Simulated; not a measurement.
# CdNi: one candidate structure, part 2 of 3

Aim: relax CdNi from this start, hexagonal BN type (P6_3/mmc, No. 194), and see where it ends.

DFT PBE, scalar-relativistic, plane waves, PAW.

## 3. A loose first relaxation

Input file input.yaml:

```yaml
crystal:
  lattice:
    - [3.3907555577, 0.0, 0.0]
    - [-1.6953777789, 2.936480451, 0.0]
    - [0.0, 0.0, 9.0201979832]
  atoms:
    - { symbol: Cd, position: [0.3333333333, 0.6666666667, 0.25] }
    - { symbol: Cd, position: [0.6666666667, 0.3333333333, 0.75] }
    - { symbol: Ni, position: [0.3333333333, 0.6666666667, 0.75] }
    - { symbol: Ni, position: [0.6666666667, 0.3333333333, 0.25] }
basis:
  ecutwfc: 420
kpoints:
  mp_grid: { grid: [6, 6, 2] }
hamiltonian:
  xc: pbe
scf:
  occupations: { method: gaussian, width: 0.1 }
  lower_state_search: "off"
output:
  forces: true
  stress: true
  eigenvalues: true
relax:
  adjacent_minimum: "off"
  f_tol: 0.04
  max_steps: 70
  cell: { stress_tol: 0.4 }
```

Launch:

```
$ dft run input.yaml --threads 1 --pin off --max-ram 2560MiB --backend cpu --events-out ev --progress --plain --runs-dir out
```

Log:

```text
Warning: RAYON_NUM_THREADS=1 ignored (pool sized by the plan → 1); use --threads N
Engine: dft, aarch64-unknown-linux-gnu
Pseudopotentials: kind: paw
Pseudopotential: Cd, paw, valence charge 20, recommended cutoff 420 eV (normal), Cd.paw
Pseudopotential: Ni, paw, valence charge 18, recommended cutoff 420 eV (normal), Ni.paw
Functional definition: PBE
  parameter kappa = 0.804
  parameter beta = 0.06672455060314922
  exchange = pbe_x(kappa = kappa, mu = beta*pi^2/3)
  correlation = pbe_c(beta = beta)
Crystal: 4 atoms, lattice volume = 89.813 Å³
Basis set: ecut = 420 eV, 1747 PW (Γ), exchange–correlation on 48×48×128 points (8 copies of the dense FFT grid, shifted against one another)
Bands: 46, of which v1, the nominal top of the filled ones, is band 38 counted from 1 (37 counted from 0)
Symmetry: 24 space group operations
Space group: P63/mmc (ITA 194), of the structure as read, at distance tolerance 4.5e-5 Å
k-points: 14 of 72
Non-local potential: Cd, projectors of the file, l = 0: 3, l = 1: 2, l = 2: 2, l = 3: 1
Non-local potential: Ni, projectors of the file, l = 0: 3, l = 1: 2, l = 2: 3, l = 3: 1
PAW form: soft (Blöchl's): semilocal exchange-correlation on the pseudo side does not see the compensation charge
PAW one-centre angular grid: Cd, 590 points (default); XC on 64 Gauss nodes
PAW one-centre angular grid: Ni, 590 points (default); XC on 64 Gauss nodes
Initial density: superposition of atomic densities (neutral atoms: chi_scale 0, normalization atom), corrected by the library's trained network
Initial wavefunctions: pseudopotential atomic-orbital guess
Functional: x = pbe(κ = 0.804, μ = 0.2195149727645171), c = pbe(β = 0.06672455060314922)
SCF iter   1: F=—  HF=-28172.674360 eV  |F-HF|=—  |Δ(HF+E_count)|=         —  Δρ=1.36e-2  dr2=1.11e-1  ethr=1.77e-3  ⟨swp⟩=5.5  Hψ=2387  notcnv=0  defer=8
preconditioner: auto → LDOS  [insulator: Δε(μ)=0.274 eV  Ē_g=10.629 eV  σ=0.100 eV  W_gap=0.86  n_scr=36 (ndim 8)  ℏωp=26.0 eV  f_vac=0.323  D(μ)=0.66/eV (n_scr^D=2)  ε∞_Penn≈7.0  β→1.0]
SCF iter   2: F=—  HF=-28172.745964 eV  |F-HF|=—  |Δ(HF+E_count)|=   7.16e-2  Δρ=3.27e-2  dr2=6.33e-1  ethr=1.46e-4  ⟨swp⟩=2.1  Hψ=1266  notcnv=0  defer=34
SCF iter   3: F=—  HF=-28172.677130 eV  |F-HF|=—  |Δ(HF+E_count)|=   6.88e-2  Δρ=1.31e-2  dr2=9.49e-2  ethr=1.46e-4  ⟨swp⟩=2.1  Hψ=1194  notcnv=0  defer=34
SCF iter   4: F=—  HF=-28172.665041 eV  |F-HF|=—  |Δ(HF+E_count)|=   1.21e-2  Δρ=2.23e-3  dr2=2.95e-3  ethr=1.25e-4  ⟨swp⟩=2.0  Hψ=895  notcnv=0  defer=33
SCF iter   5: F=—  HF=-28172.664510 eV  |F-HF|=—  |Δ(HF+E_count)|=   5.31e-4  Δρ=1.60e-4  dr2=1.68e-5  ethr=3.89e-6  ⟨swp⟩=2.1  Hψ=875  notcnv=0  defer=33
SCF iter   6: F=—  HF=-28172.664640 eV  |F-HF|=—  |Δ(HF+E_count)|=   1.30e-4  Δρ=2.73e-5  dr2=9.52e-7  ethr=2.21e-8  ⟨swp⟩=2.0  Hψ=1140  notcnv=0  defer=33
SCF iter   7: F=—  HF=-28172.664642 eV  |F-HF|=—  |Δ(HF+E_count)|=   2.29e-6  Δρ=2.62e-5  dr2=3.77e-7  ethr=1.32e-10  ⟨swp⟩=10.1  Hψ=3053  notcnv=0
SCF iter   8: F=-28172.664642 eV  HF=-28172.664642 eV  |F-HF|=7.42e-10  |Δ(HF+E_count)|=   6.95e-8  Δρ=1.31e-6  dr2=1.39e-9  ethr=1.32e-10  ⟨swp⟩=3.7  Hψ=2586  notcnv=0
SCF 1 converged in 8 iterations: F = -28172.664642 eV  dr2 = 1.39e-9
relax step   1: F+E_penalty+E_count = -28172.66464229 eV  Δ(F+E_penalty+E_count) = +0.000e0 eV  max|allowed force component| = 1.388e-16 eV/Å  Δτ_max = 0.0000 Å  P = +68.740 GPa  Ω = 89.813 Å³  (8 SCF iters, dr2 threshold 1.00e-7 eV, accepted)
Crystal: 4 atoms, lattice volume = 98.681 Å³
Basis set: ecut = 420 eV, 1897 PW (Γ), exchange–correlation on 48×48×128 points (8 copies of the dense FFT grid, shifted against one another)
Initial density: handed on by an earlier stage of this run
Initial wavefunctions: those handed on with the density
iter 1 solved again at ethr=2.47e-3 eV; its pass at ethr=3.10e-3 eV (dr2=1.88e0 eV) is discarded
SCF iter   1: F=—  HF=-28177.387427 eV  |F-HF|=—  |Δ(HF+E_count)|=         —  Δρ=4.97e-2  dr2=1.89e0  ethr=2.47e-3  ⟨swp⟩=1.1  Hψ=3418  notcnv=0
preconditioner: auto → LDOS  [insulator: Δε(μ)=0.160 eV  Ē_g=9.839 eV  σ=0.100 eV  W_gap=0.69  n_scr=36 (ndim 8)  ℏωp=24.8 eV  f_vac=0.336  D(μ)=1.09/eV (n_scr^D=4)  ε∞_Penn≈7.4  β→1.0]
SCF iter   2: F=—  HF=-28179.650099 eV  |F-HF|=—  |Δ(HF+E_count)|=    2.26e0  Δρ=1.64e-1  dr2=1.68e1  ethr=2.47e-3  ⟨swp⟩=3.9  Hψ=1568  notcnv=0  recentre
SCF iter   3: F=—  HF=-28177.208539 eV  |F-HF|=—  |Δ(HF+E_count)|=    2.44e0  Δρ=2.89e-3  dr2=3.34e-3  ethr=2.47e-3  ⟨swp⟩=3.0  Hψ=1415  notcnv=0  defer=36
SCF iter   4: F=—  HF=-28177.206603 eV  |F-HF|=—  |Δ(HF+E_count)|=   1.94e-3  Δρ=3.65e-3  dr2=8.97e-3  ethr=4.40e-6  ⟨swp⟩=2.4  Hψ=1287  notcnv=0  defer=28
SCF iter   5: F=—  HF=-28177.206111 eV  |F-HF|=—  |Δ(HF+E_count)|=   4.92e-4  Δρ=1.03e-3  dr2=7.64e-4  ethr=4.40e-6  ⟨swp⟩=2.7  Hψ=1049  notcnv=0  defer=28
SCF iter   6: F=—  HF=-28177.206058 eV  |F-HF|=—  |Δ(HF+E_count)|=   5.30e-5  Δρ=6.28e-4  dr2=2.95e-4  ethr=1.01e-6  ⟨swp⟩=1.0  Hψ=616  notcnv=0  defer=28
SCF iter   7: F=—  HF=-28177.206130 eV  |F-HF|=—  |Δ(HF+E_count)|=   7.15e-5  Δρ=1.87e-4  dr2=2.66e-5  ethr=3.89e-7  ⟨swp⟩=2.0  Hψ=769  notcnv=0  defer=28
SCF iter   8: F=—  HF=-28177.206128 eV  |F-HF|=—  |Δ(HF+E_count)|=   1.82e-6  Δρ=8.08e-5  dr2=4.88e-6  ethr=3.50e-8  ⟨swp⟩=1.7  Hψ=634  notcnv=0  defer=28
SCF iter   9: F=-28177.206128 eV  HF=-28177.206128 eV  |F-HF|=1.86e-8  |Δ(HF+E_count)|=   4.59e-7  Δρ=5.24e-6  dr2=2.09e-8  ethr=5.26e-10  ⟨swp⟩=9.9  Hψ=2998  notcnv=0
SCF 2 converged in 9 iterations: F = -28177.206128 eV  dr2 = 2.09e-8
relax step   2: F+E_penalty+E_count = -28177.20612765 eV  Δ(F+E_penalty+E_count) = -4.541e0 eV  max|allowed force component| = 2.427e-16 eV/Å  Δτ_max = 0.0000 Å  P = +40.890 GPa  Ω = 98.681 Å³  energy of the carried Pulay correction = -5.842e-3 eV  (9 SCF iters, dr2 threshold 4.00e-7 eV, accepted)
Crystal: 4 atoms, lattice volume = 107.650 Å³
Basis set: ecut = 420 eV, 2105 PW (Γ), exchange–correlation on 48×48×128 points (8 copies of the dense FFT grid, shifted against one another)
iter 1 solved again at ethr=1.89e-3 eV; its pass at ethr=3.10e-3 eV (dr2=1.44e0 eV) is discarded
SCF iter   1: F=—  HF=-28180.147692 eV  |F-HF|=—  |Δ(HF+E_count)|=         —  Δρ=4.06e-2  dr2=1.46e0  ethr=1.89e-3  ⟨swp⟩=1.1  Hψ=3411  notcnv=0
preconditioner: auto → LDOS  [insulator: Δε(μ)=0.233 eV  Ē_g=9.241 eV  σ=0.100 eV  W_gap=0.87  n_scr=36 (ndim 8)  ℏωp=23.7 eV  f_vac=0.337  D(μ)=1.12/eV (n_scr^D=2)  ε∞_Penn≈7.6  β→1.0]
SCF iter   2: F=—  HF=-28182.355901 eV  |F-HF|=—  |Δ(HF+E_count)|=    2.21e0  Δρ=1.54e-1  dr2=1.72e1  ethr=1.89e-3  ⟨swp⟩=4.1  Hψ=1593  notcnv=0  recentre
SCF iter   3: F=—  HF=-28180.013182 eV  |F-HF|=—  |Δ(HF+E_count)|=    2.34e0  Δρ=2.03e-3  dr2=1.69e-3  ethr=1.89e-3  ⟨swp⟩=3.1  Hψ=1497  notcnv=0  defer=30
SCF iter   4: F=—  HF=-28180.010554 eV  |F-HF|=—  |Δ(HF+E_count)|=   2.63e-3  Δρ=2.69e-3  dr2=6.11e-3  ethr=2.23e-6  ⟨swp⟩=2.1  Hψ=1290  notcnv=0  defer=27
SCF iter   5: F=—  HF=-28180.010231 eV  |F-HF|=—  |Δ(HF+E_count)|=   3.23e-4  Δρ=5.54e-4  dr2=2.90e-4  ethr=2.23e-6  ⟨swp⟩=2.1  Hψ=922  notcnv=0  defer=27
SCF iter   6: F=—  HF=-28180.010261 eV  |F-HF|=—  |Δ(HF+E_count)|=   3.02e-5  Δρ=3.52e-4  dr2=1.34e-4  ethr=3.81e-7  ⟨swp⟩=2.1  Hψ=886  notcnv=0  defer=27
SCF iter   7: F=—  HF=-28180.010248 eV  |F-HF|=—  |Δ(HF+E_count)|=   1.38e-5  Δρ=7.58e-5  dr2=4.77e-6  ethr=1.76e-7  ⟨swp⟩=1.3  Hψ=622  notcnv=0  defer=27
SCF iter   8: F=—  HF=-28180.010247 eV  |F-HF|=—  |Δ(HF+E_count)|=   9.90e-8  Δρ=4.18e-5  dr2=1.82e-6  ethr=6.28e-9  ⟨swp⟩=2.0  Hψ=1064  notcnv=0  defer=27
SCF iter   9: F=-28180.010247 eV  HF=-28180.010247 eV  |F-HF|=1.78e-7  |Δ(HF+E_count)|=   1.58e-7  Δρ=1.47e-5  dr2=2.13e-7  ethr=5.26e-10  ⟨swp⟩=10.2  Hψ=2908  notcnv=0
SCF 3 converged in 9 iterations: F = -28180.010247 eV  dr2 = 2.13e-7
relax step   3: F+E_penalty+E_count = -28180.01024710 eV  Δ(F+E_penalty+E_count) = -2.804e0 eV  max|allowed force component| = 2.082e-16 eV/Å  Δτ_max = 0.0000 Å  P = +22.942 GPa  Ω = 107.650 Å³  energy of the carried Pulay correction = -1.131e-2 eV  (9 SCF iters, dr2 threshold 4.00e-7 eV, accepted)
[... from here on, the SCF cycles and remarks between the steps are left out ...]
relax step   4: F+E_penalty+E_count = -28181.64858943 eV  Δ(F+E_penalty+E_count) = -1.638e0 eV  max|allowed force component| = 3.176e-16 eV/Å  Δτ_max = 0.0000 Å  P = +10.778 GPa  Ω = 113.308 Å³  energy of the carried Pulay correction = -1.507e-2 eV  (7 SCF iters, dr2 threshold 4.00e-7 eV, accepted)
relax step   5: F+E_penalty+E_count = -28182.34002506 eV  Δ(F+E_penalty+E_count) = -6.914e-1 eV  max|allowed force component| = 1.665e-16 eV/Å  Δτ_max = 0.0000 Å  P = +2.420 GPa  Ω = 115.604 Å³  energy of the carried Pulay correction = -1.708e-2 eV  (7 SCF iters, dr2 threshold 4.00e-7 eV, accepted)
relax step   6: F+E_penalty+E_count = -28182.55933768 eV  Δ(F+E_penalty+E_count) = -2.193e-1 eV  max|allowed force component| = 2.220e-16 eV/Å  Δτ_max = 0.0000 Å  P = -0.769 GPa  Ω = 112.456 Å³  energy of the carried Pulay correction = -1.612e-2 eV  (7 SCF iters, dr2 threshold 4.00e-7 eV, accepted)
relax step   7: F+E_penalty+E_count = -28182.77193311 eV  Δ(F+E_penalty+E_count) = -2.126e-1 eV  max|allowed force component| = 1.422e-16 eV/Å  Δτ_max = 0.0000 Å  P = -1.931 GPa  Ω = 107.124 Å³  energy of the carried Pulay correction = -1.382e-2 eV  (8 SCF iters, dr2 threshold 4.00e-7 eV, accepted)
relax step   8: F+E_penalty+E_count = -28183.05538192 eV  Δ(F+E_penalty+E_count) = -2.834e-1 eV  max|allowed force component| = 1.411e-16 eV/Å  Δτ_max = 0.0000 Å  P = -2.804 GPa  Ω = 101.276 Å³  energy of the carried Pulay correction = -1.103e-2 eV  (8 SCF iters, dr2 threshold 4.00e-7 eV, accepted)
relax step   9: F+E_penalty+E_count = -28183.44483560 eV  Δ(F+E_penalty+E_count) = -3.895e-1 eV  max|allowed force component| = 9.021e-17 eV/Å  Δτ_max = 0.0000 Å  P = -3.730 GPa  Ω = 95.222 Å³  energy of the carried Pulay correction = -7.885e-3 eV  (8 SCF iters, dr2 threshold 4.00e-7 eV, accepted)
relax step  10: F+E_penalty+E_count = -28183.96181093 eV  Δ(F+E_penalty+E_count) = -5.170e-1 eV  max|allowed force component| = 1.145e-16 eV/Å  Δτ_max = 0.0000 Å  P = -4.503 GPa  Ω = 89.144 Å³  energy of the carried Pulay correction = -4.471e-3 eV  (9 SCF iters, dr2 threshold 4.00e-7 eV, accepted)
relax step  11: F+E_penalty+E_count = -28184.48593148 eV  Δ(F+E_penalty+E_count) = -5.241e-1 eV  max|allowed force component| = 3.932e-17 eV/Å  Δτ_max = 0.0000 Å  P = -4.220 GPa  Ω = 83.295 Å³  energy of the carried Pulay correction = -9.315e-4 eV  (9 SCF iters, dr2 threshold 4.00e-7 eV, accepted)
relax step  12: F+E_penalty+E_count = -28184.77286789 eV  Δ(F+E_penalty+E_count) = -2.869e-1 eV  max|allowed force component| = 2.628e-17 eV/Å  Δτ_max = 0.0000 Å  P = +0.041 GPa  Ω = 76.923 Å³  energy of the carried Pulay correction = +3.303e-3 eV  (10 SCF iters, dr2 threshold 4.00e-7 eV, accepted)
relax step  13: F+E_penalty+E_count = -28185.28072378 eV  Δ(F+E_penalty+E_count) = -5.079e-1 eV  max|allowed force component| = 2.508e-17 eV/Å  Δτ_max = 0.0000 Å  P = +9.272 GPa  Ω = 76.923 Å³  stress off target by 1.38e1 GPa  SCF on the basis re-selected at this cell (its energy is not comparable with the rows above)  (9 SCF iters)
relax step  14: F+E_penalty+E_count = -28185.61361420 eV  Δ(F+E_penalty+E_count) = -3.329e-1 eV  max|allowed force component| = 8.095e-17 eV/Å  Δτ_max = 0.0000 Å  P = +2.984 GPa  Ω = 82.752 Å³  energy of the carried Pulay correction = -2.215e-3 eV  (7 SCF iters, dr2 threshold 4.00e-7 eV, accepted)
relax step  15: F+E_penalty+E_count = -28185.66147949 eV  Δ(F+E_penalty+E_count) = -4.787e-2 eV  max|allowed force component| = 8.529e-17 eV/Å  Δτ_max = 0.0000 Å  P = -0.985 GPa  Ω = 88.978 Å³  energy of the carried Pulay correction = -4.411e-3 eV  (8 SCF iters, dr2 threshold 4.00e-7 eV, accepted)
relax step  16: F+E_penalty+E_count = -28185.67082069 eV  Δ(F+E_penalty+E_count) = -9.341e-3 eV  max|allowed force component| = 1.388e-17 eV/Å  Δτ_max = 0.0000 Å  P = +0.085 GPa  Ω = 86.998 Å³  energy of the carried Pulay correction = -3.730e-3 eV  (7 SCF iters, dr2 threshold 4.00e-7 eV, accepted)
iter 1 solved again at ethr=7.82e-7 eV; its pass at ethr=3.10e-3 eV (dr2=5.94e-4 eV) is discarded
SCF iter   1: F=—  HF=-28185.655299 eV  |F-HF|=—  |Δ(HF+E_count)|=         —  Δρ=1.28e-3  dr2=1.25e-4  ethr=7.82e-7  ⟨swp⟩=2.9  Hψ=3609  notcnv=0
preconditioner: auto → LDOS  [metal: Δε(μ)=0.014 eV  Ē_g=9.339 eV  σ=0.100 eV  W_gap=0.08  n_scr=22 (ndim 8)  ℏωp=26.4 eV  f_vac=0.156  D(μ)=2.28/eV (n_scr^D=20)  β→1.0]
SCF iter   2: F=—  HF=-28185.674709 eV  |F-HF|=—  |Δ(HF+E_count)|=   1.94e-2  Δρ=1.65e-3  dr2=1.73e-3  ethr=1.64e-7  ⟨swp⟩=2.4  Hψ=1178  notcnv=0  recentre
SCF iter   3: F=—  HF=-28185.669579 eV  |F-HF|=—  |Δ(HF+E_count)|=   5.13e-3  Δρ=6.46e-4  dr2=1.04e-5  ethr=1.64e-7  ⟨swp⟩=2.0  Hψ=1152  notcnv=0
SCF iter   4: F=—  HF=-28185.674543 eV  |F-HF|=—  |Δ(HF+E_count)|=   4.96e-3  Δρ=3.14e-4  dr2=5.56e-5  ethr=1.37e-8  ⟨swp⟩=2.3  Hψ=1158  notcnv=0
SCF iter   5: F=—  HF=-28185.674553 eV  |F-HF|=—  |Δ(HF+E_count)|=   9.51e-6  Δρ=4.66e-5  dr2=1.43e-6  ethr=1.37e-8  ⟨swp⟩=2.0  Hψ=798  notcnv=0
SCF iter   6: F=—  HF=-28185.674581 eV  |F-HF|=—  |Δ(HF+E_count)|=   2.86e-5  Δρ=1.10e-5  dr2=7.54e-8  ethr=1.89e-9  ⟨swp⟩=1.1  Hψ=647  notcnv=0
SCF iter   7: F=-28185.674581 eV  HF=-28185.674581 eV  |F-HF|=1.82e-10  |Δ(HF+E_count)|=   2.85e-9  Δρ=1.11e-6  dr2=9.39e-10  ethr=3.37e-12  ⟨swp⟩=3.6  Hψ=2843  notcnv=0
SCF 17 converged in 7 iterations: F = -28185.674581 eV  dr2 = 9.39e-10
relax step  17: F+E_penalty+E_count = -28185.67458141 eV  Δ(F+E_penalty+E_count) = -3.761e-3 eV  max|allowed force component| = 2.053e-17 eV/Å  Δτ_max = 0.0000 Å  P = +0.145 GPa  Ω = 86.998 Å³  stress off target by 2.09e-1 GPa  SCF on the basis re-selected at this cell (its energy is not comparable with the rows above)  (7 SCF iters)
basis re-selected at this cell: Δ(F+E_penalty+E_count) = -3.761e-3 eV, ΔP = +0.060 GPa vs the last step (what re-selecting the basis moved, of the pressure what is left beyond the Pulay correction that the steps carried, after the strain that the cell walked since its last selection, with what the two solves' SCF thresholds leave and, on support functions, any second-order correction that the steps lacked; it is no measure of the basis error at this ecutwfc). This SCF's stress stands 2.09e-1 GPa from its target on what of the cell is left free (relax.cell.stress_tol is 4.00e-1 GPa) and its largest allowed force component is 2.05e-17 eV/Å (relax.f_tol is 4.00e-2 eV/Å): within both
SCF converged after 7 iterations
Free energy (F): -28185.674581 eV
Harris-Foulkes:  -28185.674581 eV  (|F-HF|=1.82e-10)
Internal energy: -28185.663179 eV  (E = F + TS)
E sigma→0 (E₀):  -28185.668880 eV
Entropy (-TS):   -0.011403 eV (-2.851 meV/atom)
Fermi energy:    10.236988 eV
--- Per-component energies (eV) ---
  E_band       = -1749.192983
  E_kinetic    = 1580.233399
  E_local      = -16465.270377  (includes V_loc(G=0)·N_el)
  E_nonlocal   = 1358.117617
  E_hartree    = 7300.008054
  E_xc         = -519.398289
  E_vxc        = -656.894791  (∫ρ·V_xc dr)
  E_paw        = -11444.027451  (= ΣΔE_a)
  E_vpaw       = -2165.399310  (= ΣTr[D̂ρ^β])
  E_aug_tail   = 0.001123  (compensation charges beyond the density's cutoff)
  E_ewald      = -9995.327255
  E_smearing   = -0.011403  (= −TS)
  E_closure    = 0.000000  (closes the sum)
  Σ components = -28185.674581   (vs F -28185.674581, Δ=0.00e0)
--- Forces (eV/Å), atoms counted from 1 ---
  atom   1  Cd     0.00000000    -0.00000000     0.00000000
  atom   2  Cd    -0.00000000    -0.00000000    -0.00000000
  atom   3  Ni    -0.00000000    -0.00000000    -0.00000000
  atom   4  Ni     0.00000000     0.00000000     0.00000000
  max |Σ_I F_I| component: 1.04e-17 eV/Å
--- Stress (GPa, compression-positive) ---
        0.209268       0.000000       0.000000
        0.000000       0.209268       0.000000
        0.000000       0.000000       0.016849
  P = ⅓ Tr σ = 0.1451 GPa (1.451 kbar)
--- Band table (eV; the first three rows and the last of 14) ---
  k-point 0: bands = ["-92.0302", "-92.0286", "-91.8452", "-91.8439", "-53.1000", "-53.0932", "-53.0749", "-53.0749", "-53.0719", "-53.0719", "-52.3221", "-52.3200", "-52.2638", "-52.2638", "-52.2629", "-52.2629", "1.5833", "1.7904", "1.8830", "1.8830", "2.0127", "2.0127", "2.0195", "2.0195", "2.2784", "2.2784", "3.3733", "7.6313", "9.1573", "9.1573", "9.1714", "9.1714", "9.4832", "9.4832", "9.5643", "9.6441", "9.6441", "9.8651", "12.2267", "13.6889", "13.6889", "15.5763", "17.0046", "17.0046", "17.6158", "18.0590"]
  k-point 1: bands = ["-92.0291", "-92.0291", "-91.8448", "-91.8448", "-53.0897", "-53.0897", "-53.0734", "-53.0734", "-53.0734", "-53.0734", "-52.3284", "-52.3284", "-52.2634", "-52.2634", "-52.2634", "-52.2634", "1.8428", "1.8428", "1.8842", "1.8842", "1.8842", "1.8842", "2.2361", "2.2361", "2.2361", "2.2361", "4.9282", "4.9282", "8.9550", "8.9550", "8.9550", "8.9550", "9.0091", "9.0091", "9.6214", "9.6214", "9.6214", "9.6214", "15.6921", "15.6921", "15.6921", "15.6921", "16.1684", "16.1684", "18.4510", "18.4510"]
  k-point 2: bands = ["-92.0300", "-92.0286", "-91.8452", "-91.8441", "-53.0996", "-53.0936", "-53.0752", "-53.0743", "-53.0721", "-53.0716", "-52.3220", "-52.3202", "-52.2643", "-52.2636", "-52.2635", "-52.2627", "1.5961", "1.7723", "1.8608", "1.8855", "1.9839", "1.9989", "2.0360", "2.0571", "2.2482", "2.2942", "3.6736", "7.6573", "9.0378", "9.1950", "9.2013", "9.2823", "9.3111", "9.4610", "9.4693", "9.6652", "9.8645", "10.2407", "11.8799", "12.3332", "12.9248", "15.7797", "16.7394", "17.2896", "17.7161", "17.9827"]
  k-point 13: bands = ["-92.0287", "-92.0287", "-91.8453", "-91.8453", "-53.0897", "-53.0897", "-53.0745", "-53.0745", "-53.0708", "-53.0708", "-52.3286", "-52.3286", "-52.2660", "-52.2660", "-52.2623", "-52.2623", "1.8653", "1.8653", "1.9749", "1.9749", "1.9940", "1.9940", "2.0644", "2.0644", "2.0806", "2.0806", "7.3536", "7.3536", "7.8096", "7.8096", "9.1234", "9.1234", "9.2309", "9.2309", "9.6613", "9.6613", "10.0302", "10.0302", "10.0857", "10.0857", "11.4424", "11.4424", "20.0127", "20.0127", "20.0388", "20.0388"]
--- Relaxed structure (15 steps of the walk, 15 accepted, 2 SCFs on fresh bases) ---
  F+E_penalty+E_count = -28185.67458141 eV   max|allowed force component| = 2.053e-17 eV/Å   (the final SCF, on the basis selected at the relaxed cell)
  cell:  # Å, volume = 86.9980 Å³
    - [4.444222072075843, 3.783640626887057e-11, 7.871067049055038e-18]
    - [-2.222111036070689, 3.8488092144582784, -3.9355335245855475e-18]
    - [2.093886802314187e-17, 1.4870306467265167e-32, 5.086128832191919]
  atoms:
    - { symbol: Cd, position: [0.3333333333333333, 0.6666666666666666, 0.25] }
    - { symbol: Cd, position: [0.6666666666666667, 0.3333333333333333, 0.75] }
    - { symbol: Ni, position: [0.3333333333333333, 0.6666666666666666, 0.75] }
    - { symbol: Ni, position: [0.6666666666666667, 0.3333333333333333, 0.25] }
```

Run time: 76 s. Hardware: 1 thread of Arm Neoverse V1, shared host; peak memory 0.38 GiB.

Relaxation path:

```
step  E - E(step 1) (eV/cell)  largest force component (eV/Å)  pressure (GPa)  volume (Å³)
   1                   0.0000                          0.0000           68.74        89.81
   2                  -4.5415                          0.0000           40.89        98.68
   3                  -7.3456                          0.0000           22.94       107.65
   4                  -8.9839                          0.0000           10.78       113.31
   5                  -9.6754                          0.0000            2.42       115.60
   6                  -9.8947                          0.0000           -0.77       112.46
   7                 -10.1073                          0.0000           -1.93       107.12
   8                 -10.3907                          0.0000           -2.80       101.28
   9                 -10.7802                          0.0000           -3.73        95.22
  10                 -11.2972                          0.0000           -4.50        89.14
  11                 -11.8213                          0.0000           -4.22        83.29
  12                 -12.1082                          0.0000            0.04        76.92
  13                 -12.6161                          0.0000            9.27        76.92
  14                 -12.9490                          0.0000            2.98        82.75
  15                 -12.9968                          0.0000           -0.99        88.98
  16                 -13.0062                          0.0000            0.09        87.00
  17                 -13.0099                          0.0000            0.15        87.00
```

Step 1 is the start. Steps 13, 17 each repeat the geometry before them on a plane-wave basis chosen anew, so the energy can jump there without any move.

|  | before | after | change |
| --- | --- | --- | --- |
| a (Å) | 3.391 | 4.444 | +31.1 % |
| b (Å) | 3.391 | 4.444 | +31.1 % |
| c (Å) | 9.020 | 5.086 | -43.6 % |
| volume (Å³/atom) | 22.45 | 21.75 | -3.1 % |
| shortest distance (Å) | 1.958 | 2.543 | +29.9 % |
| space group (0.01 Å) | P6_3/mmc | P6_3/mmc | same |

Forces and stress were held to the start's 24 operations: a distortion of lower symmetry was not tested.

(Continued in part 3 of 3.)
